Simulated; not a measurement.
# Ta4Ga: one candidate of a structure search, part 2 of 2

The task: take a trial cell of Ta4Ga to zero force and stress.

DFT PBE, scalar-relativistic, plane waves, PAW.

### 3 Full relaxation

The input, input.yaml:

```yaml
crystal:
  lattice:
    - [3.00458223, 0.0, 0.0]
    - [-1.50229112, 2.60204454, 0.0]
    - [0.0, 0.0, 11.79217102]
  atoms:
    - { symbol: Ta, position: [0.33333333, 0.66666667, 0.19037122] }
    - { symbol: Ta, position: [0.66666667, 0.33333333, 0.39679041] }
    - { symbol: Ta, position: [0.33333333, 0.66666667, 0.60320959] }
    - { symbol: Ta, position: [0.66666667, 0.33333333, 0.80962878] }
    - { symbol: Ga, position: [0.0, 0.0, 0.0] }
basis:
  ecutwfc: 420
kpoints:
  mp_grid: { grid: [12, 12, 4] }
hamiltonian:
  xc: pbe
scf:
  occupations: { method: gaussian, width: 0.1 }
output:
  forces: true
  stress: true
  eigenvalues: true
  write_density: true
  write_potential: true
  elf: true
  volumetric_format: npy
relax:
  adjacent_minimum: "off"
  f_tol: 0.01
  max_steps: 80
  cell: { stress_tol: 0.05 }
```

Started as:

```console
$ dft run input.yaml --threads 1 --pin off --max-ram 2560MiB --backend cpu --events-out ev --progress --plain --runs-dir out
```

The program printed:

```text
Warning: RAYON_NUM_THREADS=1 ignored (pool sized by the plan → 1); use --threads N
Engine: dft, x86_64-unknown-linux-gnu
Pseudopotentials: kind: paw
Pseudopotential: Ta, paw, valence charge 13, recommended cutoff 420 eV (normal), Ta.paw
Pseudopotential: Ga, paw, valence charge 13, recommended cutoff 420 eV (normal), Ga.paw
Functional definition: PBE
  parameter kappa = 0.804
  parameter beta = 0.06672455060314922
  exchange = pbe_x(kappa = kappa, mu = beta*pi^2/3)
  correlation = pbe_c(beta = beta)
Crystal: 5 atoms, lattice volume = 92.192 Å³
Basis set: ecut = 420 eV, 1755 PW (Γ), exchange–correlation on 48×48×160 points (8 copies of the dense FFT grid, shifted against one another)
Bands: 39, of which v1, the nominal top of the filled ones, is band 33 counted from 1 (32 counted from 0)
Symmetry: 12 space group operations
Space group: P-3m1 (ITA 164), of the structure as read, at distance tolerance 4.5e-5 Å
k-points: 69 of 576
Non-local potential: Ta, projectors of the file, l = 0: 3, l = 1: 2, l = 2: 2, l = 3: 1
Non-local potential: Ga, projectors of the file, l = 0: 2, l = 1: 2, l = 2: 3, l = 3: 1
PAW form: soft (Blöchl's): semilocal exchange-correlation on the pseudo side does not see the compensation charge
PAW one-centre angular grid: Ta, 590 points (default); XC on 64 Gauss nodes
PAW one-centre angular grid: Ga, 590 points (default); XC on 64 Gauss nodes
Initial density: superposition of atomic densities (neutral atoms: chi_scale 0, normalization atom), corrected by the library's trained network
Initial wavefunctions: pseudopotential atomic-orbital guess
Functional: x = pbe(κ = 0.804, μ = 0.2195149727645171), c = pbe(β = 0.06672455060314922)
SCF iter   1: F=—  HF=-43511.213793 eV  |F-HF|=—  |Δ(HF+E_count)|=         —  Δρ=6.83e-3  dr2=2.74e-1  ethr=1.77e-3  ⟨swp⟩=4.9  Hψ=10440  notcnv=0
preconditioner: auto → Kerker (q_TF=auto, 2.574 Å⁻¹)  [metal: Δε(μ)=0.003 eV  Ē_g=7.731 eV  σ=0.100 eV  W_gap=0.02  n_scr=26 (ndim 8)  ℏωp=22.2 eV  f_vac=0.000  D(μ)=5.82/eV (n_scr^D=66)]
SCF iter   2: F=—  HF=-43511.202416 eV  |F-HF|=—  |Δ(HF+E_count)|=   1.14e-2  Δρ=3.89e-3  dr2=7.55e-2  ethr=4.22e-4  ⟨swp⟩=1.0  Hψ=3243  notcnv=0  defer=1
SCF iter   3: F=—  HF=-43511.197238 eV  |F-HF|=—  |Δ(HF+E_count)|=   5.18e-3  Δρ=5.52e-4  dr2=7.33e-4  ethr=1.16e-4  ⟨swp⟩=1.3  Hψ=2657  notcnv=0  defer=1
SCF iter   4: F=—  HF=-43511.197141 eV  |F-HF|=—  |Δ(HF+E_count)|=   9.67e-5  Δρ=1.36e-4  dr2=1.61e-5  ethr=1.13e-6  ⟨swp⟩=2.0  Hψ=3407  notcnv=0  defer=1
SCF iter   5: F=—  HF=-43511.197133 eV  |F-HF|=—  |Δ(HF+E_count)|=   7.56e-6  Δρ=8.78e-5  dr2=8.74e-6  ethr=2.48e-8  ⟨swp⟩=2.0  Hψ=3743  notcnv=0  defer=1
SCF iter   6: F=—  HF=-43511.197129 eV  |F-HF|=—  |Δ(HF+E_count)|=   4.74e-6  Δρ=3.48e-5  dr2=2.25e-6  ethr=1.34e-8  ⟨swp⟩=2.0  Hψ=3115  notcnv=0  defer=1
SCF iter   7: F=—  HF=-43511.197128 eV  |F-HF|=—  |Δ(HF+E_count)|=   6.91e-7  Δρ=7.98e-6  dr2=1.61e-7  ethr=3.47e-9  ⟨swp⟩=2.0  Hψ=3272  notcnv=0  defer=1
SCF iter   8: F=-43511.197128 eV  HF=-43511.197128 eV  |F-HF|=2.84e-9  |Δ(HF+E_count)|=   3.60e-8  Δρ=1.04e-6  dr2=2.59e-9  ethr=1.54e-10  ⟨swp⟩=12.1  Hψ=16948  notcnv=0
SCF 1 converged in 8 iterations: F = -43511.197128 eV  dr2 = 2.59e-9
relax step   1: F+E_penalty+E_count = -43511.19712795 eV  Δ(F+E_penalty+E_count) = +0.000e0 eV  max|allowed force component| = 2.060e-1 eV/Å  Δτ_max = 0.0000 Å  P = -2.322 GPa  Ω = 92.192 Å³  (8 SCF iters, dr2 threshold 1.00e-7 eV, accepted)
Crystal: 5 atoms, lattice volume = 87.148 Å³
Basis set: ecut = 420 eV, 1721 PW (Γ), exchange–correlation on 48×48×160 points (8 copies of the dense FFT grid, shifted against one another)
Initial density: handed on by an earlier stage of this run
Initial wavefunctions: those handed on with the density
iter 1 solved again at ethr=3.86e-4 eV; its pass at ethr=3.10e-3 eV (dr2=2.51e-1 eV) is discarded
SCF iter   1: F=—  HF=-43511.316373 eV  |F-HF|=—  |Δ(HF+E_count)|=         —  Δρ=1.41e-2  dr2=2.50e-1  ethr=3.86e-4  ⟨swp⟩=1.1  Hψ=17017  notcnv=0
preconditioner: auto → Kerker (q_TF=auto, 2.598 Å⁻¹)  [metal: Δε(μ)=0.022 eV  Ē_g=7.924 eV  σ=0.100 eV  W_gap=0.12  n_scr=28 (ndim 8)  ℏωp=22.9 eV  f_vac=0.000  D(μ)=4.84/eV (n_scr^D=54)]
SCF iter   2: F=—  HF=-43511.269613 eV  |F-HF|=—  |Δ(HF+E_count)|=   4.68e-2  Δρ=8.19e-3  dr2=8.73e-2  ethr=3.84e-4  ⟨swp⟩=1.2  Hψ=2703  notcnv=0
SCF iter   3: F=—  HF=-43511.247891 eV  |F-HF|=—  |Δ(HF+E_count)|=   2.17e-2  Δρ=2.43e-3  dr2=5.99e-3  ethr=1.34e-4  ⟨swp⟩=2.1  Hψ=4107  notcnv=0
SCF iter   4: F=—  HF=-43511.244308 eV  |F-HF|=—  |Δ(HF+E_count)|=   3.58e-3  Δρ=7.43e-4  dr2=2.73e-4  ethr=9.22e-6  ⟨swp⟩=2.2  Hψ=4613  notcnv=0  defer=1
SCF iter   5: F=—  HF=-43511.244342 eV  |F-HF|=—  |Δ(HF+E_count)|=   3.41e-5  Δρ=2.07e-4  dr2=2.41e-5  ethr=4.21e-7  ⟨swp⟩=2.0  Hψ=3902  notcnv=0  defer=1
SCF iter   6: F=—  HF=-43511.244342 eV  |F-HF|=—  |Δ(HF+E_count)|=   4.29e-7  Δρ=3.19e-5  dr2=1.03e-6  ethr=3.71e-8  ⟨swp⟩=2.2  Hψ=4030  notcnv=0  defer=1
SCF iter   7: F=-43511.244342 eV  HF=-43511.244342 eV  |F-HF|=1.41e-8  |Δ(HF+E_count)|=   1.71e-8  Δρ=7.66e-6  dr2=4.43e-8  ethr=7.69e-10  ⟨swp⟩=13.4  Hψ=24037  notcnv=0
SCF 2 converged in 7 iterations: F = -43511.244342 eV  dr2 = 4.43e-8
relax step   2: F+E_penalty+E_count = -43511.24434159 eV  Δ(F+E_penalty+E_count) = -4.721e-2 eV  max|allowed force component| = 3.556e-1 eV/Å  Δτ_max = 0.0614 Å  P = +7.316 GPa  Ω = 87.148 Å³  energy of the carried Pulay correction = +1.896e-3 eV  (7 SCF iters, dr2 threshold 5.00e-7 eV, accepted)
Crystal: 5 atoms, lattice volume = 92.143 Å³
Basis set: ecut = 420 eV, 1769 PW (Γ), exchange–correlation on 48×48×160 points (8 copies of the dense FFT grid, shifted against one another)
iter 1 solved again at ethr=7.71e-4 eV; its pass at ethr=3.10e-3 eV (dr2=5.01e-1 eV) is discarded
SCF iter   1: F=—  HF=-43511.365457 eV  |F-HF|=—  |Δ(HF+E_count)|=         —  Δρ=6.72e-3  dr2=5.00e-1  ethr=7.71e-4  ⟨swp⟩=1.0  Hψ=15824  notcnv=0
preconditioner: auto → Kerker (q_TF=auto, 2.574 Å⁻¹)  [metal: Δε(μ)=0.012 eV  Ē_g=7.940 eV  σ=0.100 eV  W_gap=0.07  n_scr=28 (ndim 8)  ℏωp=22.2 eV  f_vac=0.000  D(μ)=5.53/eV (n_scr^D=66)]
SCF iter   2: F=—  HF=-43511.346727 eV  |F-HF|=—  |Δ(HF+E_count)|=   1.87e-2  Δρ=3.88e-3  dr2=1.82e-1  ethr=7.70e-4  ⟨swp⟩=1.0  Hψ=2691  notcnv=0
SCF iter   3: F=—  HF=-43511.337328 eV  |F-HF|=—  |Δ(HF+E_count)|=   9.40e-3  Δρ=1.99e-3  dr2=8.24e-3  ethr=2.80e-4  ⟨swp⟩=2.0  Hψ=3043  notcnv=0
SCF iter   4: F=—  HF=-43511.334184 eV  |F-HF|=—  |Δ(HF+E_count)|=   3.14e-3  Δρ=5.21e-4  dr2=8.98e-4  ethr=1.27e-5  ⟨swp⟩=2.0  Hψ=3561  notcnv=0
SCF iter   5: F=—  HF=-43511.334108 eV  |F-HF|=—  |Δ(HF+E_count)|=   7.60e-5  Δρ=1.28e-4  dr2=2.27e-5  ethr=1.38e-6  ⟨swp⟩=2.0  Hψ=3757  notcnv=0
SCF iter   6: F=—  HF=-43511.334114 eV  |F-HF|=—  |Δ(HF+E_count)|=   6.19e-6  Δρ=3.52e-5  dr2=2.30e-6  ethr=3.49e-8  ⟨swp⟩=2.0  Hψ=4118  notcnv=0
SCF iter   7: F=-43511.334114 eV  HF=-43511.334114 eV  |F-HF|=4.30e-8  |Δ(HF+E_count)|=   5.00e-8  Δρ=7.78e-6  dr2=5.08e-8  ethr=7.69e-10  ⟨swp⟩=13.8  Hψ=22799  notcnv=0
SCF 3 converged in 7 iterations: F = -43511.334114 eV  dr2 = 5.08e-8
relax step   3: F+E_penalty+E_count = -43511.33411375 eV  Δ(F+E_penalty+E_count) = -8.977e-2 eV  max|allowed force component| = 1.393e-1 eV/Å  Δτ_max = 0.0171 Å  P = -3.003 GPa  Ω = 92.143 Å³  energy of the carried Pulay correction = +1.774e-5 eV  (7 SCF iters, dr2 threshold 5.00e-7 eV, accepted)
[... 12 lines left out ...]
relax step   4: F+E_penalty+E_count = -43511.35298110 eV  Δ(F+E_penalty+E_count) = -1.887e-2 eV  max|allowed force component| = 5.876e-2 eV/Å  Δτ_max = 0.0208 Å  P = +0.104 GPa  Ω = 90.539 Å³  energy of the carried Pulay correction = +6.096e-4 eV  (7 SCF iters, dr2 threshold 5.00e-7 eV, accepted)
[... 11 lines left out ...]
relax step   5: F+E_penalty+E_count = -43511.35403390 eV  Δ(F+E_penalty+E_count) = -1.053e-3 eV  max|allowed force component| = 2.239e-3 eV/Å  Δτ_max = 0.0062 Å  P = -0.019 GPa  Ω = 90.581 Å³  energy of the carried Pulay correction = +5.941e-4 eV  (7 SCF iters, dr2 threshold 5.00e-7 eV, accepted)
[... 12 lines left out ...]
relax step   6: F+E_penalty+E_count = -43511.35393236 eV  Δ(F+E_penalty+E_count) = +1.015e-4 eV  max|allowed force component| = 2.101e-3 eV/Å  Δτ_max = 0.0000 Å  P = -0.022 GPa  Ω = 90.581 Å³  stress off target by 5.27e-2 GPa  SCF on the basis re-selected at this cell (its energy is not comparable with the rows above)  (7 SCF iters)
[... 10 lines left out ...]
relax step   7: F+E_penalty+E_count = -43511.35394797 eV  Δ(F+E_penalty+E_count) = -1.561e-5 eV  max|allowed force component| = 7.806e-5 eV/Å  Δτ_max = 0.0003 Å  P = +0.002 GPa  Ω = 90.567 Å³  energy of the carried Pulay correction = +5.182e-6 eV  (5 SCF iters, dr2 threshold 6.95e-9 eV, accepted)
iter 1 solved again at ethr=2.29e-8 eV; its pass at ethr=3.10e-3 eV (dr2=1.49e-5 eV) is discarded
SCF iter   1: F=—  HF=-43511.353942 eV  |F-HF|=—  |Δ(HF+E_count)|=         —  Δρ=2.05e-5  dr2=1.07e-8  ethr=2.29e-8  ⟨swp⟩=3.5  Hψ=18444  notcnv=0
preconditioner: auto → Kerker (q_TF=auto, 2.582 Å⁻¹)  [metal: Δε(μ)=0.017 eV  Ē_g=7.866 eV  σ=0.100 eV  W_gap=0.09  n_scr=28 (ndim 8)  ℏωp=22.4 eV  f_vac=0.000  D(μ)=5.43/eV (n_scr^D=66)]
SCF iter   2: F=—  HF=-43511.353948 eV  |F-HF|=—  |Δ(HF+E_count)|=   5.52e-6  Δρ=1.04e-5  dr2=3.39e-9  ethr=1.65e-11  ⟨swp⟩=2.4  Hψ=4917  notcnv=0
SCF iter   3: F=—  HF=-43511.353948 eV  |F-HF|=—  |Δ(HF+E_count)|=   2.15e-7  Δρ=1.36e-6  dr2=2.74e-10  ethr=5.22e-12  ⟨swp⟩=2.0  Hψ=3037  notcnv=0
SCF iter   4: F=—  HF=-43511.353948 eV  |F-HF|=—  |Δ(HF+E_count)|=   2.71e-9  Δρ=3.52e-7  dr2=5.31e-11  ethr=1.00e-12  ⟨swp⟩=7.6  Hψ=13114  notcnv=0
SCF iter   5: F=-43511.353948 eV  HF=-43511.353948 eV  |F-HF|=7.28e-12  |Δ(HF+E_count)|=  1.67e-10  Δρ=1.11e-7  dr2=8.45e-12  ethr=1.00e-12  ⟨swp⟩=5.1  Hψ=10775  notcnv=0
SCF 8 converged in 5 iterations: F = -43511.353948 eV  dr2 = 8.45e-12
relax step   8: F+E_penalty+E_count = -43511.35394776 eV  Δ(F+E_penalty+E_count) = +2.051e-7 eV  max|allowed force component| = 8.980e-5 eV/Å  Δτ_max = 0.0000 Å  P = +0.002 GPa  Ω = 90.567 Å³  stress off target by 2.41e-3 GPa  SCF on the basis re-selected at this cell (its energy is not comparable with the rows above)  (5 SCF iters)
basis re-selected at this cell: Δ(F+E_penalty+E_count) = +2.051e-7 eV, ΔP = -0.000 GPa vs the last step (what re-selecting the basis moved, of the pressure what is left beyond the Pulay correction that the steps carried, after the strain that the cell walked since its last selection, with what the two solves' SCF thresholds leave and, on support functions, any second-order correction that the steps lacked; it is no measure of the basis error at this ecutwfc). This SCF's stress stands 2.41e-3 GPa from its target on what of the cell is left free (relax.cell.stress_tol is 5.00e-2 GPa) and its largest allowed force component is 8.98e-5 eV/Å (relax.f_tol is 1.00e-2 eV/Å): within both
SCF converged after 5 iterations
Free energy (F): -43511.353948 eV
Harris-Foulkes:  -43511.353948 eV  (|F-HF|=7.28e-12)
Internal energy: -43511.326811 eV  (E = F + TS)
E sigma→0 (E₀):  -43511.340379 eV
Entropy (-TS):   -0.027137 eV (-5.427 meV/atom)
Fermi energy:    17.241430 eV
--- Per-component energies (eV) ---
  E_band       = -448.338187
  E_kinetic    = 1577.019126
  E_local      = -4036.590137  (includes V_loc(G=0)·N_el)
  E_nonlocal   = 480.868507
  E_hartree    = 1631.221186
  E_xc         = -942.483490
  E_vxc        = -873.546526  (∫ρ·V_xc dr)
  E_paw        = -35572.559468  (= ΣΔE_a)
  E_vpaw       = -858.532013  (= ΣTr[D̂ρ^β])
  E_aug_tail   = 0.000514  (compensation charges beyond the density's cutoff)
  E_ewald      = -6648.803049
  E_smearing   = -0.027137  (= −TS)
  E_closure    = -0.000000  (closes the sum)
  Σ components = -43511.353948   (vs F -43511.353948, Δ=0.00e0)
--- Forces (eV/Å), atoms counted from 1 ---
  atom   1  Ta     0.00000000     0.00000000     0.00008980
  atom   2  Ta    -0.00000000    -0.00000000     0.00008118
  atom   3  Ta     0.00000000     0.00000000    -0.00008118
  atom   4  Ta    -0.00000000    -0.00000000    -0.00008980
  atom   5  Ga     0.00000000     0.00000000     0.00000000
  max |Σ_I F_I| component: 9.25e-18 eV/Å
--- Stress (GPa, compression-positive) ---
        0.002411      -0.000000       0.000000
       -0.000000       0.002411       0.000000
        0.000000       0.000000       0.002278
  P = ⅓ Tr σ = 0.0024 GPa (0.024 kbar)
--- Band table (eV; the first three rows and the last of 69) ---
  k-point 0: bands = ["-50.4152", "-50.4144", "-50.3243", "-50.2942", "-17.2908", "-17.1553", "-16.8706", "-16.5855", "-16.4290", "-16.4290", "-16.4260", "-16.4260", "-16.3537", "-16.3537", "-16.3127", "-16.3127", "2.4526", "2.4526", "2.4656", "2.6500", "2.6500", "6.9594", "9.7770", "9.9984", "12.0726", "12.3641", "15.3911", "16.3144", "16.5381", "16.7312", "17.7987", "17.7987", "17.8246", "17.8246", "17.9525", "17.9525", "18.2692", "18.2692", "20.2950"]
  k-point 1: bands = ["-50.4151", "-50.4144", "-50.3243", "-50.2942", "-17.2898", "-17.1572", "-16.8693", "-16.5860", "-16.4290", "-16.4290", "-16.4261", "-16.4261", "-16.3537", "-16.3537", "-16.3127", "-16.3127", "2.4526", "2.4526", "2.4656", "2.6499", "2.6499", "6.9677", "9.4657", "10.4817", "11.7348", "12.4974", "15.3673", "16.3218", "16.5924", "16.7463", "17.7983", "17.7983", "17.8113", "17.8113", "17.9765", "17.9765", "18.2578", "18.2578", "20.2971"]
  k-point 2: bands = ["-50.4151", "-50.4144", "-50.3243", "-50.2942", "-17.2888", "-17.1592", "-16.8679", "-16.5864", "-16.4289", "-16.4289", "-16.4262", "-16.4262", "-16.3537", "-16.3537", "-16.3127", "-16.3127", "2.4526", "2.4526", "2.4656", "2.6499", "2.6499", "6.9763", "9.3200", "11.0737", "11.1917", "12.5619", "15.3462", "16.3297", "16.6257", "16.7796", "17.7973", "17.7973", "17.8014", "17.8014", "17.9990", "17.9990", "18.2450", "18.2450", "20.2992"]
  k-point 68: bands = ["-50.3247", "-50.3247", "-50.2242", "-50.2242", "-17.1363", "-17.1363", "-17.1319", "-17.1105", "-17.0809", "-17.0809", "-17.0172", "-16.9319", "-16.8403", "-16.8403", "-16.6589", "-16.6589", "2.5132", "2.5132", "2.5419", "2.5419", "2.6480", "13.0451", "14.4760", "14.4760", "14.5374", "14.9892", "14.9892", "15.2480", "15.4063", "15.5534", "15.8332", "15.8332", "16.6406", "16.6406", "18.0938", "18.0938", "18.3899", "18.9722", "19.3145"]
--- Relaxed structure (6 steps of the walk, 6 accepted, 2 SCFs on fresh bases) ---
  F+E_penalty+E_count = -43511.35394776 eV   max|allowed force component| = 8.980e-5 eV/Å   (the final SCF, on the basis selected at the relaxed cell)
  cell:  # Å, volume = 90.5674 Å³
    - [2.919571578854015, 2.8050745110611107e-9, 2.0228247515454975e-18]
    - [-1.459785791856273, 2.528423154052082, -1.925929944387236e-33]
    - [7.93903896436875e-18, 4.583606293355472e-18, 12.26883180229774]
  atoms:
    - { symbol: Ta, position: [0.3333333333333332, 0.6666666666666666, 0.1878360029921384] }
    - { symbol: Ta, position: [0.6666666666666665, 0.3333333333333333, 0.39558388184517757] }
    - { symbol: Ta, position: [0.3333333333333332, 0.6666666666666666, 0.6044161181548222] }
    - { symbol: Ta, position: [0.6666666666666665, 0.3333333333333333, 0.8121639970078613] }
    - { symbol: Ga, position: [-3.9424035651461776e-34, -5.173411726787786e-35, 1.4710806627843554e-20] }
```

Run time: 4.1 min. Hardware: 1 thread of Intel Xeon at 2.50GHz (Skylake/Cascade Lake), shared host; peak memory 0.52 GiB.

Relaxation path:

| step | energy from step 1 (eV/cell) | largest force component (eV/Å) | pressure (GPa) | volume (Å³) |
| --- | --- | --- | --- | --- |
| 1 | 0.0000 | 0.2060 | -2.32 | 92.19 |
| 2 | -0.0472 | 0.3556 | 7.32 | 87.15 |
| 3 | -0.1370 | 0.1393 | -3.00 | 92.14 |
| 4 | -0.1559 | 0.0588 | 0.10 | 90.54 |
| 5 | -0.1569 | 0.0022 | -0.02 | 90.58 |
| 6 | -0.1568 | 0.0021 | -0.02 | 90.58 |
| 7 | -0.1568 | 0.0001 | 0.00 | 90.57 |
| 8 | -0.1568 | 0.0001 | 0.00 | 90.57 |

Step 1 is the start. Steps 6, 8 each repeat the geometry before them on a plane-wave basis chosen anew, so the energy can jump there without any move.

|  | before | after | change |
| --- | --- | --- | --- |
| a (Å) | 3.005 | 2.920 | -2.8 % |
| b (Å) | 3.005 | 2.920 | -2.8 % |
| c (Å) | 11.792 | 12.269 | +4.0 % |
| volume (Å³/atom) | 18.44 | 18.11 | -1.8 % |
| shortest distance (Å) | 2.837 | 2.855 | +0.6 % |
| space group (0.01 Å) | P-3m1 | P-3m1 | same |

The run keeps the 12 symmetry operations of the start, so it could not have lowered the symmetry.

Density in a lattice plane of the grid's cell (edges 2.92 and 12.27 Å, at 0.333 of the third edge), which holds Ta.

Ten even steps from ' ' (0.14 e/Å³) to '@' (4.25 e/Å³):
```
            
            
      **@@**
..  ..@@%%@@
      ::==::
            
            
..::..      
            
            
      --**--
..  ..@@##@@
      ==%%==
            
            
..::..      
  ..        
            
            
            
```
Columns run along the first of these edges and rows up along the second, over one cell in 6 and 20 even steps from the bottom left corner. Atoms in the plane (fractional): Ta at (0.67, 0.40), Ta at (0.67, 0.81).

ELF in the same plane.

Ten even steps from ' ' (0.02) to '@' (0.74):
```
==--========
--**--::--::
::==::%%%%%%
--==--%%..@@
::++::++%%++
==--==++**++
::::::++%%++
==##====##==
......++%%++
============
..++..**@@**
==--==%%  %%
::==::%%@@%%
==++==------
::..::**%%**
--**--==%%==
::--::==##==
------======
========--==
------------
```
Columns run along the first of these edges and rows up along the second, over one cell in 6 and 20 even steps from the bottom left corner. Atoms in the plane (fractional): Ta at (0.67, 0.40), Ta at (0.67, 0.81).

Both are smooth fields of the valence electrons: close to the nuclei they are not physical.

Maxima of ELF outside the ion cores: 0.67 between the atoms, 1.8 Å from Ta; 0.66 beside Ta, off the lines to its neighbours, 1.7 Å from Ta; 0.64 beside Ga, off the lines to its neighbours, 1.4 Å from Ga.

### 4 Results

This closing draws on all 2 parts. Changes of volume or cell count from the first structure of part 1.

| quantity | value |
| --- | --- |
| symmetry at the end (tolerance 0.05 Å) | space group P-3m1 (No. 164) |
| conventional cell | a = 2.920 Å, b = 2.920 Å, c = 12.269 Å, α = 90.00°, β = 90.00°, γ = 120.00° |
| volume | 18.11 Å³/atom |
| energy over the elements | +0.14 eV/atom |
| gap on the mesh | none (metal) |

**Reading.** The space group P-3m1 (No. 164) is kept, and the volume per atom shrinks by 1.8 % from the first guess. The formation energy is positive, so the separate elements lie lower. No finished test with a distortion of lower symmetry is shown, so the end may be a saddle point. Spin-orbit coupling is left out for Ta.
